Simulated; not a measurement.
# CH₃BClF with the probe F-: a probe moved round a molecule

Aim: map the energy of CH₃BClF (SMILES BC(F)Cl) with the probe F- over two coordinates, and find its wells, ridges and stiffness.

Computed with an electronic-structure code. Level: RHF/def2-SVPD.

## (1) The system as given

SMILES `BC(F)Cl`, 7 atoms, charge 0, spin multiplicity 1.

Atoms are counted from 1 here; the program's logs count them from 0.

Bond lengths: B1–C2 1.561 Å, B1–H5 1.208 Å, B1–H6 1.208 Å, C2–F3 1.348 Å, C2–Cl4 1.931 Å, C2–H7 1.104 Å. Angles: C2–B1–H5 118.0°, C2–B1–H6 117.9°, H5–B1–H6 123.3°, B1–C2–F3 121.6°, B1–C2–Cl4 75.1°, B1–C2–H7 125.4°, F3–C2–Cl4 110.2°, F3–C2–H7 109.9°, Cl4–C2–H7 104.4°.

As a file:

```xyz
7
CH3BClF
B    -0.34365    0.78450    0.06084
C     0.57810   -0.47221   -0.03093
F     1.03491   -1.09415    1.07416
Cl   -1.18635   -1.11710   -0.47884
H    -0.43800    1.49201   -0.91398
H    -0.78321    1.08614    1.14448
H     1.19950   -0.74729   -0.90153
```

This geometry comes from a loose relaxation at PBE in a small basis, which is not shown.

## (2) Geometry optimisation

Input file input.yaml:

```yaml
crystal:
  periodic: [false, false, false]
  atoms:
    - { symbol: B, position_ang: [-0.343652, 0.7845, 0.060836] }
    - { symbol: C, position_ang: [0.578104, -0.472207, -0.030933] }
    - { symbol: F, position_ang: [1.034906, -1.094151, 1.074162] }
    - { symbol: Cl, position_ang: [-1.186348, -1.117101, -0.478836] }
    - { symbol: H, position_ang: [-0.438002, 1.492011, -0.913982] }
    - { symbol: H, position_ang: [-0.783208, 1.086141, 1.144482] }
    - { symbol: H, position_ang: [1.1995, -0.747293, -0.901528] }
basis:
  gaussian: { orbitals: def2-SVPD }
hamiltonian:
  xc: hf
output:
  forces: true
relax:
  f_tol: 0.003
  max_steps: 120
```

Command:

```bash
$ dft run input.yaml --threads 1 --pin off --max-ram 2560MiB --backend cpu --events-out ev --progress --plain --runs-dir out
```

The program printed, shortened:

```text
Warning: RAYON_NUM_THREADS=1 ignored (pool sized by the plan → 1); use --threads N
[...]
Functional definition: HF
[...]
1197 factors; integrals over basis functions are off by at most 3.6e-4 eV
[...]
mean field -16950.94414747 eV, -622.9357076568 hartree, gradient 1.4e-5 eV, S^2 0.000000; 0 other end points of the search recorded, 0 dependent functions left out
[...]
reference -16950.94414747 eV, -622.9357076568 hartree; 20, 20 occupied and 94, 94 virtual orbitals, 1197 factors
relax step   1: F+E_penalty+E_count = -16950.94414747 eV  Δ(F+E_penalty+E_count) = +0.000e0 eV  max|allowed force component| = 1.209e0 eV/Å  Δτ_max = 0.0000 Å  (35 SCF iters, accepted)
[...]
relax step   4: F+E_penalty+E_count = -16951.17189716 eV  Δ(F+E_penalty+E_count) = -4.357e-2 eV  max|allowed force component| = 9.590e-1 eV/Å  Δτ_max = 0.1952 Å  (33 SCF iters, accepted)
[...]
relax step   7: F+E_penalty+E_count = -16951.19886952 eV  Δ(F+E_penalty+E_count) = -8.489e-3 eV  max|allowed force component| = 9.571e-2 eV/Å  Δτ_max = 0.0220 Å  (35 SCF iters, accepted)
[...]
relax step  10: F+E_penalty+E_count = -16951.20171832 eV  Δ(F+E_penalty+E_count) = -4.956e-5 eV  max|allowed force component| = 1.732e-2 eV/Å  Δτ_max = 0.0143 Å  (35 SCF iters, accepted)
[...]
relax step  12: F+E_penalty+E_count = -16951.20175911 eV  Δ(F+E_penalty+E_count) = +6.695e-7 eV  max|allowed force component| = 6.948e-3 eV/Å  Δτ_max = 0.0010 Å  (23 SCF iters, rejected (line search))
[...]
relax step  13: F+E_penalty+E_count = -16951.20176107 eV  Δ(F+E_penalty+E_count) = -1.287e-6 eV  max|allowed force component| = 2.685e-3 eV/Å  Δτ_max = 0.0005 Å  (21 SCF iters, accepted)
1197 factors; integrals over basis functions are off by at most 4.1e-4 eV
[...]
mean field -16951.20176107 eV, -622.9451747822 hartree, gradient 4.4e-5 eV, S^2 0.000000; 1 other end points of the search recorded, 0 dependent functions left out
[...]
reference -16951.20176107 eV, -622.9451747822 hartree; 20, 20 occupied and 94, 94 virtual orbitals, 1197 factors
Total energy: -16951.20176107 eV, -622.9451747822 hartree
Atom 0 at    -0.268350     0.891948     0.097548 Å, force     0.002685     0.000709     0.001277 eV/Å
Atom 1 at     0.404145    -0.535105    -0.070199 Å, force    -0.000086     0.000152     0.001105 eV/Å
Atom 2 at     0.912956    -1.065146     1.053030 Å, force     0.000111     0.000011    -0.001095 eV/Å
Atom 3 at    -1.054354    -1.492992    -0.560143 Å, force    -0.001150    -0.000655    -0.000459 eV/Å
Atom 4 at    -0.420356     1.565077    -0.875548 Å, force    -0.000715    -0.000869    -0.000722 eV/Å
Atom 5 at    -0.638053     1.231662     1.178892 Å, force    -0.000736    -0.000235    -0.000629 eV/Å
Atom 6 at     1.125311    -0.663545    -0.869380 Å, force    -0.000109     0.000886     0.000523 eV/Å
Dipole moment:     0.183087     0.309252    -0.200695 e Å
```

Wall time 42 s (1 thread of Arm Neoverse V1, shared host); peak memory 0.22 GiB.

The steps of the relaxation:

| step | energy from step 1 (eV) | largest force component (eV/Å) |
| --- | --- | --- |
| 1 | 0.0000 | 1.2091 |
| 2 | -0.0832 | 0.6197 |
| 3 | -0.1842 | 0.8330 |
| 4 | -0.2278 | 0.9590 |
| 5 | -0.2462 | 0.3314 |
| 6 | -0.2454 | 0.2888 |
| 7 | -0.2547 | 0.0957 |
| 8 | -0.2573 | 0.0245 |
| 9 | -0.2575 | 0.0100 |
| 10 | -0.2576 | 0.0173 |
| 11 | -0.2576 | 0.0039 |
| 12 | -0.2576 | 0.0069 |
| 13 | -0.2576 | 0.0027 |

Bonds that changed most:

| bond | before (Å) | after (Å) | change (Å) |
| --- | --- | --- | --- |
| C2–Cl4 | 1.931 | 1.812 | -0.119 |
| B1–C2 | 1.561 | 1.586 | +0.025 |
| C2–H7 | 1.104 | 1.084 | -0.020 |
| B1–H6 | 1.208 | 1.192 | -0.015 |
| B1–H5 | 1.208 | 1.193 | -0.015 |
| C2–F3 | 1.348 | 1.342 | -0.006 |

## (3) Reference: F− by itself

Input file input.yaml:

```yaml
crystal:
  periodic: [false, false, false]
  atoms:
    - { symbol: F, position_ang: [0.0, 0.0, 0.0] }
total_charge: -1
basis:
  gaussian: { orbitals: def2-SVPD }
hamiltonian:
  xc: hf
```

Command:

```bash
$ dft run input.yaml --threads 1 --pin off --max-ram 2560MiB --backend cpu --events-out ev --progress --plain --runs-dir out
```

The program printed:

```text
Warning: RAYON_NUM_THREADS=1 ignored (pool sized by the plan → 1); use --threads N
Engine: dft, aarch64-unknown-linux-gnu
Functional definition: HF
  exchange = exact_x
  correlation = 0
184 factors; their error is unknown
mean field evaluation 1: about -2700.6682 eV, gradient 3.9e1 eV
mean field evaluation 2: about -2701.6895 eV, gradient 3.1e1 eV
mean field evaluation 4: about -2703.0516 eV, gradient 1.2e-1 eV
mean field evaluation 8: about -2703.1861 eV, gradient 1.5e-4 eV
mean field -2703.18607270 eV, -99.3402558863 hartree, gradient 3.6e-6 eV, S^2 0.000000; 0 other end points of the search recorded, 0 dependent functions left out
reference -2703.18607270 eV, -99.3402558863 hartree; 5, 5 occupied and 18, 18 virtual orbitals, 184 factors
Total energy: -2703.18607270 eV, -99.3402558863 hartree
```

Run time: 0.06 s. Hardware: 1 thread of Arm Neoverse V1, shared host; peak memory 0.056 GiB.

## (4) The grid

The probe is moved over the plane through the molecule's long axis and the normal of its main plane (x and y are the axes of that plane, centred on the molecule).

The axes are (1) x of the probe's F atom: 13 values from −4.74 Å; (2) z of the probe's F atom: 11 values from −3.95 Å.

Nothing else is relaxed (molecule and probe rigid). Energies count from molecule and probe far apart, each relaxed in its own basis (no counterpoise correction). Points are written as (first, second).

The probe F- moves over a plane: the plane through the molecule's long axis and the normal of its main plane. The molecule is turned into the frame of its main axes, as the inputs below show.

Of the runs on the grid, 3 are shown in the steps below; the others differ only in the two coordinates.

## (5) Point (2.37 Å, −1.58 Å)

Input file input.yaml:

```yaml
crystal:
  periodic: [false, false, false]
  atoms:
    - { symbol: B, position_ang: [0.708459, 1.278122, 0.130217] }
    - { symbol: C, position_ang: [0.16602, -0.113146, -0.405509] }
    - { symbol: F, position_ang: [0.695055, -1.198975, 0.179789] }
    - { symbol: Cl, position_ang: [-1.569534, 0.033998, 0.095503] }
    - { symbol: H, position_ang: [0.562204, 2.244899, -0.553213] }
    - { symbol: H, position_ang: [1.20684, 1.324684, 1.21227] }
    - { symbol: H, position_ang: [0.152564, -0.271664, -1.47787] }
    - { symbol: F, position_ang: [2.37, 0.0, -1.58] }
total_charge: -1
basis:
  gaussian: { orbitals: def2-SVPD }
hamiltonian:
  xc: hf
output:
  forces: true
```

Command:

```bash
$ dft run input.yaml --threads 1 --pin off --max-ram 2560MiB --backend cpu --events-out ev --progress --plain --runs-dir out
```

The program printed, shortened:

```text
Warning: RAYON_NUM_THREADS=1 ignored (pool sized by the plan → 1); use --threads N
[...]
Functional definition: HF
[...]
1325 factors; integrals over basis functions are off by at most 1.0e-3 eV
[...]
mean field -19655.39593138 eV, -722.3224775723 hartree, gradient 2.8e-5 eV, S^2 0.000000; 0 other end points of the search recorded, 0 dependent functions left out
[...]
reference -19655.39593138 eV, -722.3224775723 hartree; 25, 25 occupied and 112, 112 virtual orbitals, 1325 factors
Total energy: -19655.39593138 eV, -722.3224775723 hartree
Atom 0 at     0.708459     1.278122     0.130217 Å, force     1.064844    -0.668190    -1.039007 eV/Å
Atom 1 at     0.166020    -0.113146    -0.405509 Å, force     1.048242    -0.101121    -0.467904 eV/Å
Atom 2 at     0.695055    -1.198975     0.179789 Å, force    -0.559755     0.091740     0.257705 eV/Å
Atom 3 at    -1.569534     0.033998     0.095503 Å, force    -1.298898    -0.206918     0.446030 eV/Å
Atom 4 at     0.562204     2.244899    -0.553213 Å, force    -0.221025     0.118410     0.115565 eV/Å
Atom 5 at     1.206840     1.324684     1.212270 Å, force    -0.079028     0.056923     0.188122 eV/Å
Atom 6 at     0.152564    -0.271664    -1.477870 Å, force     0.110314     0.214564     0.309600 eV/Å
Atom 7 at     2.370000     0.000000    -1.580000 Å, force    -0.064693     0.494592     0.189888 eV/Å
Dipole moment:    -1.468449     0.113782     0.723863 e Å
```

It took 3.9 s on 1 thread of Arm Neoverse V1, shared host; peak memory 0.28 GiB.

That is −97 kJ/mol from the zero.

## (6) Grid point (0.79 Å, 3.95 Å)

Changes to input.yaml since step 5:

```diff
@@ -10,3 +10,3 @@
     - { symbol: H, position_ang: [0.152564, -0.271664, -1.47787] }
-    - { symbol: F, position_ang: [2.37, 0.0, -1.58] }
+    - { symbol: F, position_ang: [0.79, 0.0, 3.95] }
 total_charge: -1
```

Command:

```bash
$ dft run input.yaml --threads 1 --pin off --max-ram 2560MiB --backend cpu --events-out ev --progress --plain --runs-dir out
```

The program printed, shortened:

```text
Warning: RAYON_NUM_THREADS=1 ignored (pool sized by the plan → 1); use --threads N
[...]
Functional definition: HF
[...]
1325 factors; integrals over basis functions are off by at most 1.0e-3 eV
[...]
mean field -19654.38962602 eV, -722.2854965324 hartree, gradient 2.7e-5 eV, S^2 0.000000; 0 other end points of the search recorded, 0 dependent functions left out
[...]
reference -19654.38962602 eV, -722.2854965324 hartree; 25, 25 occupied and 112, 112 virtual orbitals, 1325 factors
Total energy: -19654.38962602 eV, -722.2854965324 hartree
Atom 0 at     0.708459     1.278122     0.130217 Å, force     0.153199    -0.018350     0.483903 eV/Å
Atom 1 at     0.166020    -0.113146    -0.405509 Å, force     0.106514    -0.143671     0.276221 eV/Å
Atom 2 at     0.695055    -1.198975     0.179789 Å, force    -0.087582     0.126518    -0.276534 eV/Å
Atom 3 at    -1.569534     0.033998     0.095503 Å, force    -0.102568    -0.027490    -0.106972 eV/Å
Atom 4 at     0.562204     2.244899    -0.553213 Å, force    -0.064480     0.065416    -0.190517 eV/Å
Atom 5 at     1.206840     1.324684     1.212270 Å, force    -0.008107    -0.048172    -0.084400 eV/Å
Atom 6 at     0.152564    -0.271664    -1.477870 Å, force    -0.021087    -0.041573    -0.044555 eV/Å
Atom 7 at     0.790000     0.000000     3.950000 Å, force     0.024111     0.087322    -0.057146 eV/Å
Dipole moment:    -0.644981     0.168084    -3.225031 e Å
```

It took 5.1 s on 1 thread of Arm Neoverse V1, shared host; peak memory 0.28 GiB.

That is −0.17 kJ/mol from the zero.

## (7) Point (−4.74 Å, −2.37 Å)

Changes to input.yaml since step 6:

```diff
@@ -10,3 +10,3 @@
     - { symbol: H, position_ang: [0.152564, -0.271664, -1.47787] }
-    - { symbol: F, position_ang: [0.79, 0.0, 3.95] }
+    - { symbol: F, position_ang: [-4.74, 0.0, -2.37] }
 total_charge: -1
```

Command:

```bash
$ dft run input.yaml --threads 1 --pin off --max-ram 2560MiB --backend cpu --events-out ev --progress --plain --runs-dir out
```

The program printed, shortened:

```text
Warning: RAYON_NUM_THREADS=1 ignored (pool sized by the plan → 1); use --threads N
[...]
Functional definition: HF
[...]
1325 factors; integrals over basis functions are off by at most 1.0e-3 eV
[...]
mean field -19654.40919431 eV, -722.2862156540 hartree, gradient 3.0e-5 eV, S^2 0.000000; 0 other end points of the search recorded, 0 dependent functions left out
[...]
reference -19654.40919431 eV, -722.2862156540 hartree; 25, 25 occupied and 112, 112 virtual orbitals, 1325 factors
Total energy: -19654.40919431 eV, -722.2862156540 hartree
Atom 0 at     0.708459     1.278122     0.130217 Å, force    -0.264424    -0.207544    -0.103830 eV/Å
Atom 1 at     0.166020    -0.113146    -0.405509 Å, force    -0.436758     0.336360    -0.011020 eV/Å
Atom 2 at     0.695055    -1.198975     0.179789 Å, force     0.266837    -0.287905     0.151778 eV/Å
Atom 3 at    -1.569534     0.033998     0.095503 Å, force     0.335058     0.092381    -0.109831 eV/Å
Atom 4 at     0.562204     2.244899    -0.553213 Å, force     0.040027     0.034744     0.007364 eV/Å
Atom 5 at     1.206840     1.324684     1.212270 Å, force     0.055326     0.023685     0.062283 eV/Å
Atom 6 at     0.152564    -0.271664    -1.477870 Å, force    -0.027863     0.000216    -0.006738 eV/Å
Atom 7 at    -4.740000     0.000000    -2.370000 Å, force     0.031798     0.008064     0.009995 eV/Å
Dipole moment:     3.552145     0.179257     1.578793 e Å
```

Run time: 3.7 s. Hardware: 1 thread of Arm Neoverse V1, shared host; peak memory 0.27 GiB.

That is −2.1 kJ/mol from the zero.

## (8) All points together

128 points were computed, and 15 have no value (skipped by design, atoms too close, or no result). Energies in kJ/mol, from molecule and probe far apart, each relaxed in its own basis (no counterpoise correction):

```
z of the probe's F atom (Å) ↓, x of the probe's F atom (Å) →  −4.74  −3.95  −3.16  −2.37  −1.58  −0.79  0.00  0.79  1.58  2.37  3.16  3.95  4.74
                                                        3.95      5      5      6      6      6      4     2     0    −2    −2    −2    −2    −2
                                                        3.16      3      2      3      6      8      4    −2    −4    −6    −7    −7    −6    −5
                                                        2.37     −1     −5      0     35     72     39    13    27    16    −8   −14   −11    −8
                                                        1.58     −7    −15     27    373    831    487   232   325   182    12   −23   −19   −13
                                                        0.79    −12    −20    154      –      –      –  1575  1912   602    17   −41   −29   −19
                                                        0.00    −12    −10    303      –      –      –     –     –   782   −41   −66   −39   −24
                                                       −0.79     −8     −2    224      –      –      –     –     –   305   −97   −76   −44   −27
                                                       −1.58     −4     −3     45    276    513    973     –     –    59   −97   −69   −42   −27
                                                       −2.37     −2     −4     −4     −2     −8     39   225    83   −73   −79   −55   −36   −25
                                                       −3.16     −2     −5    −10    −22    −42    −67   −81   −84   −75   −58   −42   −30   −22
                                                       −3.95     −2     −5    −10    −19    −31    −46   −56   −57   −50   −40   −31   −24   −18
```

On the same grid, charge on the probe (e):

```csv
"z of the probe's F atom (Å) ↓, x of the probe's F atom (Å) →",−4.74,−3.95,−3.16,−2.37,−1.58,−0.79,0.00,0.79,1.58,2.37,3.16,3.95,4.74
3.95,−1.00,−1.00,−1.00,−1.00,−1.00,−1.00,−1.00,−0.99,−0.99,−1.00,−1.00,−1.00,−1.00
3.16,−1.00,−1.00,−1.00,−0.99,−0.98,−0.98,−0.99,−0.98,−0.98,−0.98,−0.99,−1.00,−1.00
2.37,−1.00,−1.00,−0.98,−0.93,−0.89,−0.90,−0.93,−0.94,−0.95,−0.97,−0.99,−1.00,−1.00
1.58,−1.00,−0.99,−0.92,−0.71,−0.01,−0.59,−0.82,−0.83,−0.85,−0.94,−0.98,−0.99,−1.00
0.79,−1.00,−0.97,−0.83,–,–,–,−0.37,−0.65,−0.73,−0.89,−0.97,−0.99,−1.00
0.00,−1.00,−0.96,−0.77,–,–,–,–,–,−0.67,−0.89,−0.96,−0.99,−1.00
−0.79,−1.00,−0.97,−0.80,–,–,–,–,–,−0.84,−0.92,−0.96,−0.99,−1.00
−1.58,−1.00,−0.99,−0.91,−0.77,−0.63,−0.30,–,–,−0.90,−0.96,−0.97,−0.99,−1.00
−2.37,−1.00,−1.00,−0.98,−0.93,−0.91,−0.91,−0.91,−0.89,−0.96,−0.97,−0.98,−1.00,−1.00
−3.16,−1.00,−1.00,−1.00,−0.99,−0.98,−0.98,−0.99,−0.98,−0.98,−0.98,−0.99,−1.00,−1.00
−3.95,−1.00,−1.00,−1.00,−1.00,−0.99,−0.99,−0.99,−0.99,−0.99,−1.00,−1.00,−1.00,−1.00
```

The largest force on an atom (eV/Å) at each point:

```
z of the probe's F atom (Å) ↓, x of the probe's F atom (Å) →  −4.74  −3.95  −3.16  −2.37  −1.58  −0.79  0.00  0.79  1.58  2.37  3.16  3.95  4.74
                                                        3.95    0.4    0.4    0.5    0.4    0.4    0.4   0.5   0.5   0.5   0.5   0.4   0.4   0.3
                                                        3.16    0.5    0.6    0.7    0.7    0.6    0.6   0.6   0.7   0.7   0.6   0.6   0.5   0.4
                                                        2.37    0.6    0.8    1.0    1.5    2.8    2.0   0.9   1.2   0.9   0.8   0.7   0.6   0.5
                                                        1.58    0.8    1.0    2.0   12.0   16.9   13.5   7.4   8.8   5.3   1.2   0.9   0.7   0.5
                                                        0.79    0.8    1.2    6.9      –      –      –  34.2  46.1  18.3   2.5   1.3   0.8   0.6
                                                        0.00    0.8    1.2   11.3      –      –      –     –     –  30.4   3.3   1.7   0.9   0.6
                                                       −0.79    0.8    1.1    8.1      –      –      –     –     –  15.1   2.8   1.5   0.9   0.6
                                                       −1.58    0.7    0.9    2.4   10.1   15.0   22.5     –     –   6.9   1.6   1.1   0.7   0.5
                                                       −2.37    0.6    0.7    0.8    1.2    1.6    4.8  14.3   7.9   1.4   0.9   0.7   0.6   0.4
                                                       −3.16    0.4    0.5    0.6    0.7    0.8    0.9   1.0   0.8   0.8   0.7   0.6   0.5   0.4
                                                       −3.95    0.4    0.4    0.4    0.5    0.6    0.6   0.7   0.7   0.6   0.5   0.4   0.4   0.3
```

## (9) Results

| quantity | value |
| --- | --- |
| lowest point | (2.37 Å, −1.58 Å) [nearest 1 H at 2.24 Å], −97 kJ/mol |
| highest computed point (blank points may lie higher) | (0.79 Å, 0.79 Å), 2009 kJ/mol above the lowest |
| charge on the probe (e) | −1.00 at (−4.74 Å, 1.58 Å) to −0.01 at (−1.58 Å, 1.58 Å); −0.96 at the lowest point |
| largest force on an atom (eV/Å) | 0.3 at (4.74 Å, −3.95 Å) to 46.1 at (0.79 Å, 0.79 Å); 1.6 at the lowest point |
| time for the whole task | 12 min on 1 thread, shared host |

What this shows: The lowest computed point is at (2.37 Å, −1.58 Å) [nearest 1 H at 2.24 Å], −97 kJ/mol from molecule and probe far apart, each relaxed in its own basis (no counterpoise correction). The grid is coarse, so the true minimum lies between grid points and may sit elsewhere than the lowest one. The highest computed point, (0.79 Å, 0.79 Å) [nearest 1 C and 1 F at 1.35 Å], lies 2009 kJ/mol above the lowest. Between some neighbouring points the energy changes steeply; a change of electronic state there was not ruled out. Without a counterpoise correction the wells come out somewhat too deep.
